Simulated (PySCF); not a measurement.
# [F2Ni(mu-NH2)2NiF2]2-: magnetic exchange

What do calculations give for the magnetic exchange of [F2Ni(mu-NH2)2NiF2]2-?

Computed with PySCF 2.14.0 and routines of our own; the level stands in each step. Atoms count from 0.

## 1. The system as given

12 atoms, charge -2, high-spin multiplicity 5; geometry from: idealised, bond lengths from ionic radii.

The system (edge-sharing dimer): [F2Ni(mu-NH2)2NiF2]2-. The metals (Ni(II), Ni(II)) are 3.00 Å apart; the bridge angle is 92°; the spin sites are atom 0 (2 unpaired) and atom 1 (2 unpaired).

## 2. Magnetic exchange: B3LYP/def2-SVP H:def2-SV(P) in water

The job: settings as JSON, then the geometry in Å.

```
{"job": {"kind": "bs", "xc": "B3LYP", "basis": {"default": "def2-SVP", "H": "def2-SV(P)"}, "grid": 1, "solvent": "water"}, "charge": -2, "high_spin_multiplicity": 5, "spin_sites": [[[0], 2], [[1], 2]]}
Ni    -1.501900    -0.000000    -0.000000
Ni     1.501900    -0.000000    -0.000000
N      0.000000     1.442800    -0.000000
H      0.000000     2.054800    -0.816000
H      0.000000     2.054800     0.816000
N      0.000000    -1.442800     0.000000
H      0.000000    -2.054800    -0.816000
H      0.000000    -2.054800     0.816000
F     -2.537900    -0.000000     1.544700
F     -2.537900    -0.000000    -1.544700
F      2.537900    -0.000000    -1.544700
F      2.537900    -0.000000     1.544700
```

With the program's defaults for keys left out, this is: B3LYP/def2-SVP H:def2-SV(P) high-spin and broken-symmetry single points, IEF-PCM water.

Launch:

```sh
> OMP_NUM_THREADS=1 python exch_run.py task.json out
```

One launch serves the whole session: the jobs run in the order shown.

Output:

```text
high-spin state, multiplicity 5
final grid: 56208 points
cycle   1  E = -3482.1756193907  dE =  4.256e+01  |g| = 6.152e+00  |ddm| = 1.924e+01
cycle   2  E = -3419.8497066666  dE =  6.233e+01  |g| = 9.398e+00  |ddm| = 2.458e+01
cycle   3  E = -3512.2465110140  dE = -9.240e+01  |g| = 5.559e+00  |ddm| = 1.761e+01
cycle   4  E = -3524.0233688972  dE = -1.178e+01  |g| = 2.922e+00  |ddm| = 4.451e+00
cycle   5  E = -3523.0967553823  dE =  9.266e-01  |g| = 3.017e+00  |ddm| = 2.942e+00
cycle   6  E = -3526.5721406269  dE = -3.475e+00  |g| = 1.702e+00  |ddm| = 2.040e+00
cycle   7  E = -3527.2079737201  dE = -6.358e-01  |g| = 1.030e+00  |ddm| = 7.024e-01
cycle   8  E = -3527.5277492136  dE = -3.198e-01  |g| = 4.826e-01  |ddm| = 5.433e-01
cycle   9  E = -3527.6070755159  dE = -7.933e-02  |g| = 2.211e-01  |ddm| = 3.389e-01
cycle  10  E = -3527.6223987267  dE = -1.532e-02  |g| = 6.516e-02  |ddm| = 1.353e-01
cycle  11  E = -3527.6239609498  dE = -1.562e-03  |g| = 7.048e-03  |ddm| = 6.373e-02
cycle  12  E = -3527.6239881988  dE = -2.725e-05  |g| = 5.997e-03  |ddm| = 1.089e-02
cycle  13  E = -3527.6240012989  dE = -1.310e-05  |g| = 3.617e-03  |ddm| = 5.381e-03
cycle  14  E = -3527.6240086810  dE = -7.382e-06  |g| = 9.704e-04  |ddm| = 5.087e-03
cycle  15  E = -3527.6240100777  dE = -1.397e-06  |g| = 3.759e-04  |ddm| = 2.183e-03
cycle  16  E = -3527.6240107515  dE = -6.738e-07  |g| = 1.772e-04  |ddm| = 2.244e-03
cycle  17  E = -3527.6240109018  dE = -1.503e-07  |g| = 8.438e-05  |ddm| = 1.197e-03
cycle  18  E = -3527.6240109277  dE = -2.594e-08  |g| = 2.874e-05  |ddm| = 5.459e-04
cycle  19  E = -3527.6240109305  dE = -2.786e-09  |g| = 2.500e-05  |ddm| = 1.298e-04
converged SCF energy = -3527.6240109305

broken-symmetry state, M_S = 0, start: spins of the second site flipped
final grid: 56208 points
cycle   1  E = -3527.6237376364  dE = -3.705e-03  |g| = 9.885e-03  |ddm| = 9.265e-02
cycle   2  E = -3527.6238015167  dE = -6.388e-05  |g| = 6.623e-03  |ddm| = 1.574e-02
cycle   3  E = -3527.6238041824  dE = -2.666e-06  |g| = 6.797e-03  |ddm| = 8.438e-03
cycle   4  E = -3527.6238183341  dE = -1.415e-05  |g| = 1.210e-03  |ddm| = 4.909e-03
cycle   5  E = -3527.6238189400  dE = -6.059e-07  |g| = 2.940e-04  |ddm| = 1.162e-03
cycle   6  E = -3527.6238189867  dE = -4.674e-08  |g| = 1.716e-04  |ddm| = 4.619e-04
cycle   7  E = -3527.6238189991  dE = -1.241e-08  |g| = 3.457e-05  |ddm| = 1.470e-04
cycle   8  E = -3527.6238190033  dE = -4.215e-09  |g| = 2.118e-05  |ddm| = 1.394e-04
converged SCF energy = -3527.6238190033

<S^2> high spin = 6.0050, broken symmetry = 2.0013
E(HS) - E(BS) = -42.12 cm-1
J_noodleman = 10.53 cm-1
J_unprojected = 7.02 cm-1
J_yamaguchi = 10.52 cm-1
```

Wall time 40 s (1 thread of Arm Neoverse V2, shared host).

J and the spin gap of this run are not to be taken as properties: a site is orbitally degenerate, where a spin-only model fails.

Mulliken spin populations of the high-spin state:

```csv
atom,value (e)
Ni0,1.78
Ni1,1.78
N2,0.14
H3,0.00
H4,0.00
N5,0.14
H6,0.00
H7,0.00
F8,0.05
F9,0.05
F10,0.05
F11,0.05
```

## 3. Magnetic exchange: CASSCF and SC-NEVPT2/def2-SVP H:def2-SV(P) (4,4) in water

Settings changed since step 2:

```diff
@@ -1,2 +1,2 @@
-{"job": {"kind": "bs", "xc": "B3LYP", "basis": {"default": "def2-SVP", "H": "def2-SV(P)"}, "grid": 1, "solvent": "water"}, "charge": -2, "high_spin_multiplicity": 5, "spin_sites": [[[0], 2], [[1], 2]]}
+{"job": {"kind": "cas", "xc": "B3LYP", "basis": {"default": "def2-SVP", "H": "def2-SV(P)"}, "grid": 1, "active": "magnetic", "zfs": false, "npt": 3, "solvent": "water"}, "charge": -2, "high_spin_multiplicity": 5, "spin_sites": [[[0], 2], [[1], 2]]}
 Ni    -1.501900    -0.000000    -0.000000
```

Level: CASSCF and SC-NEVPT2/def2-SVP H:def2-SV(P) spin states, IEF-PCM water.

Output:

```text
start orbitals: natural orbitals of the high-spin B3LYP determinant (converged)
active space: 4 electrons in 4 orbitals, 54 closed; orbitals optimised for multiplicities 5 3 1
macro   0  E = -3522.1957286851  dE =  0.000e+00  |g| = 1.106e+00
macro   1  E = -3522.3126123301  dE = -1.169e-01  |g| = 2.707e-01
macro   2  E = -3522.3288839444  dE = -1.627e-02  |g| = 1.434e-01
macro   3  E = -3522.3298040954  dE = -9.202e-04  |g| = 4.914e-02
macro   4  E = -3522.3299458980  dE = -1.418e-04  |g| = 6.961e-03
macro   5  E = -3522.3299579400  dE = -1.204e-05  |g| = 3.867e-03
macro   6  E = -3522.3299653272  dE = -7.387e-06  |g| = 3.521e-03
macro   7  E = -3522.3299751593  dE = -9.832e-06  |g| = 4.205e-03
macro   8  E = -3522.3299817624  dE = -6.603e-06  |g| = 3.099e-03
macro   9  E = -3522.3299836215  dE = -1.859e-06  |g| = 1.052e-03
macro  10  E = -3522.3299837989  dE = -1.774e-07  |g| = 3.567e-04
macro  11  E = -3522.3299838094  dE = -1.043e-08  |g| = 1.456e-04
CASSCF converged, mean energy = -3522.3299838094
2S+1 = 5  root 0  E(CAS) = -3522.32991414  E(NEVPT2) = -3524.05638193  occupations 1.000 1.000 1.000 1.000
2S+1 = 3  root 0  E(CAS) = -3522.32999779  E(NEVPT2) = -3524.05651573  occupations 1.018 1.004 0.996 0.982
2S+1 = 1  root 0  E(CAS) = -3522.33003950  E(NEVPT2) = -3524.05658512  occupations 1.027 1.006 0.994 0.973
```

Run time: 14 s. Hardware: 1 thread of Arm Neoverse V2, shared host.

The solvent's field is frozen at that of the high-spin determinant; only differences between these total energies have meaning.

J and the spin gap of this run are not to be taken as properties: a site is orbitally degenerate, where a spin-only model fails.

## 4. Magnetic exchange: M06-2X/def2-SVP H:def2-SV(P) in water

Settings changed since step 3:

```diff
@@ -1,2 +1,2 @@
-{"job": {"kind": "cas", "xc": "B3LYP", "basis": {"default": "def2-SVP", "H": "def2-SV(P)"}, "grid": 1, "active": "magnetic", "zfs": false, "npt": 3, "solvent": "water"}, "charge": -2, "high_spin_multiplicity": 5, "spin_sites": [[[0], 2], [[1], 2]]}
+{"job": {"kind": "bs", "xc": "M06-2X", "basis": {"default": "def2-SVP", "H": "def2-SV(P)"}, "grid": 2, "solvent": "water"}, "charge": -2, "high_spin_multiplicity": 5, "spin_sites": [[[0], 2], [[1], 2]]}
 Ni    -1.501900    -0.000000    -0.000000
```

Method: M06-2X/def2-SVP H:def2-SV(P) high-spin and broken-symmetry single points, IEF-PCM water.

Output:

```text
high-spin state, multiplicity 5
final grid: 115968 points
cycle   1  E = -3527.2851704005  dE = -1.943e-02  |g| = 3.132e-02  |ddm| = 2.991e-01
cycle   2  E = -3527.2865326578  dE = -1.362e-03  |g| = 2.568e-02  |ddm| = 6.195e-02
cycle   3  E = -3527.2867923265  dE = -2.597e-04  |g| = 8.581e-03  |ddm| = 2.124e-02
cycle   4  E = -3527.2869068445  dE = -1.145e-04  |g| = 2.982e-03  |ddm| = 1.828e-02
cycle   5  E = -3527.2869153104  dE = -8.466e-06  |g| = 1.263e-03  |ddm| = 5.521e-03
cycle   6  E = -3527.2869166001  dE = -1.290e-06  |g| = 5.143e-04  |ddm| = 1.706e-03
cycle   7  E = -3527.2869170522  dE = -4.521e-07  |g| = 2.626e-04  |ddm| = 1.069e-03
cycle   8  E = -3527.2869172533  dE = -2.011e-07  |g| = 2.186e-04  |ddm| = 6.129e-04
cycle   9  E = -3527.2869174400  dE = -1.868e-07  |g| = 1.643e-04  |ddm| = 6.757e-04
cycle  10  E = -3527.2869177188  dE = -2.787e-07  |g| = 8.602e-05  |ddm| = 1.513e-03
cycle  11  E = -3527.2869178014  dE = -8.260e-08  |g| = 2.509e-05  |ddm| = 1.123e-03
cycle  12  E = -3527.2869178056  dE = -4.259e-09  |g| = 9.491e-06  |ddm| = 2.672e-04
converged SCF energy = -3527.2869178056

broken-symmetry state, M_S = 0, start: spins of the second site flipped
final grid: 115968 points
cycle   1  E = -3527.2867322997  dE = -4.746e-03  |g| = 1.686e-02  |ddm| = 8.218e-02
cycle   2  E = -3527.2869716001  dE = -2.393e-04  |g| = 5.476e-03  |ddm| = 2.208e-02
cycle   3  E = -3527.2869986563  dE = -2.706e-05  |g| = 3.890e-03  |ddm| = 1.038e-02
cycle   4  E = -3527.2870037823  dE = -5.126e-06  |g| = 7.040e-04  |ddm| = 2.958e-03
cycle   5  E = -3527.2870041638  dE = -3.815e-07  |g| = 3.281e-04  |ddm| = 1.311e-03
cycle   6  E = -3527.2870042177  dE = -5.393e-08  |g| = 1.078e-04  |ddm| = 3.312e-04
cycle   7  E = -3527.2870042313  dE = -1.356e-08  |g| = 4.736e-05  |ddm| = 2.512e-04
cycle   8  E = -3527.2870042328  dE = -1.515e-09  |g| = 1.823e-05  |ddm| = 5.317e-05
converged SCF energy = -3527.2870042328

<S^2> high spin = 6.0078, broken symmetry = 2.0066
E(HS) - E(BS) = 18.97 cm-1
J_noodleman = -4.74 cm-1
J_unprojected = -3.16 cm-1
J_yamaguchi = -4.74 cm-1
```

Wall time 60 s (1 thread of Arm Neoverse V2, shared host).

J and the spin gap of this run are not to be taken as properties: a site is orbitally degenerate, where a spin-only model fails.

## 5. Magnetic exchange: CASSCF and SC-NEVPT2/def2-SVP H:def2-SV(P) (8,6) in water

Settings changed since step 4:

```diff
@@ -1,2 +1,2 @@
-{"job": {"kind": "bs", "xc": "M06-2X", "basis": {"default": "def2-SVP", "H": "def2-SV(P)"}, "grid": 2, "solvent": "water"}, "charge": -2, "high_spin_multiplicity": 5, "spin_sites": [[[0], 2], [[1], 2]]}
+{"job": {"kind": "cas", "xc": "B3LYP", "basis": {"default": "def2-SVP", "H": "def2-SV(P)"}, "grid": 1, "active": "bridge", "max": 6, "zfs": false, "npt": 2, "solvent": "water"}, "charge": -2, "high_spin_multiplicity": 5, "spin_sites": [[[0], 2], [[1], 2]]}
 Ni    -1.501900    -0.000000    -0.000000
```

Level: CASSCF and SC-NEVPT2/def2-SVP H:def2-SV(P) spin states, IEF-PCM water.

Output:

```text
start orbitals: natural orbitals of the high-spin B3LYP determinant (converged)
active space: 8 electrons in 6 orbitals, 52 closed; orbitals optimised for multiplicities 5 3 1
macro   0  E = -3522.2147227233  dE =  0.000e+00  |g| = 1.148e+00
macro   1  E = -3522.3176114730  dE = -1.029e-01  |g| = 2.733e-01
macro   2  E = -3522.3285184125  dE = -1.091e-02  |g| = 1.688e-01
macro   3  E = -3522.3299079495  dE = -1.390e-03  |g| = 2.965e-02
macro   4  E = -3522.3299703283  dE = -6.238e-05  |g| = 2.050e-02
macro   5  E = -3522.3299723018  dE = -1.974e-06  |g| = 1.285e-01
macro   6  E = -3522.3299292738  step rejected
macro   7  E = -3522.3299820388  dE = -9.737e-06  |g| = 8.512e-03
macro   8  E = -3522.3299875803  dE = -5.542e-06  |g| = 1.384e-02
macro   9  E = -3522.3299967399  dE = -9.160e-06  |g| = 2.691e-02
macro  10  E = -3522.3300006622  dE = -3.922e-06  |g| = 1.044e-02
macro  11  E = -3522.3300013870  dE = -7.247e-07  |g| = 3.466e-03
macro  12  E = -3522.3300014562  dE = -6.922e-08  |g| = 8.764e-04
macro  13  E = -3522.3300014725  dE = -1.628e-08  |g| = 1.250e-03
macro  14  E = -3522.3300014378  step rejected
macro  15  E = -3522.3300014792  dE = -6.750e-09  |g| = 2.431e-03
macro  16  E = -3522.3300015290  dE = -4.984e-08  |g| = 1.583e-03
macro  17  E = -3522.3300015751  dE = -4.604e-08  |g| = 2.884e-04
CASSCF converged, mean energy = -3522.3300015751
2S+1 = 5  root 0  E(CAS) = -3522.32992746  E(NEVPT2) = -3524.05149158  occupations 2.000 2.000 1.000 1.000 1.000 1.000
2S+1 = 3  root 0  E(CAS) = -3522.33001644  E(NEVPT2) = -3524.05148447  occupations 2.000 2.000 1.018 1.004 0.996 0.982
2S+1 = 1  root 0  E(CAS) = -3522.33006083  occupations 2.000 2.000 1.027 1.006 0.994 0.973
```

Wall time 15 s (1 thread of Arm Neoverse V2, shared host).

The solvent's field is frozen at that of the high-spin determinant; only differences between these total energies have meaning.

J and the spin gap of this run are not to be taken as properties: a site is orbitally degenerate, where a spin-only model fails; an active orbital stays filled, so NEVPT2 hangs on an arbitrary choice.

(Continued in part 2 of 2.)
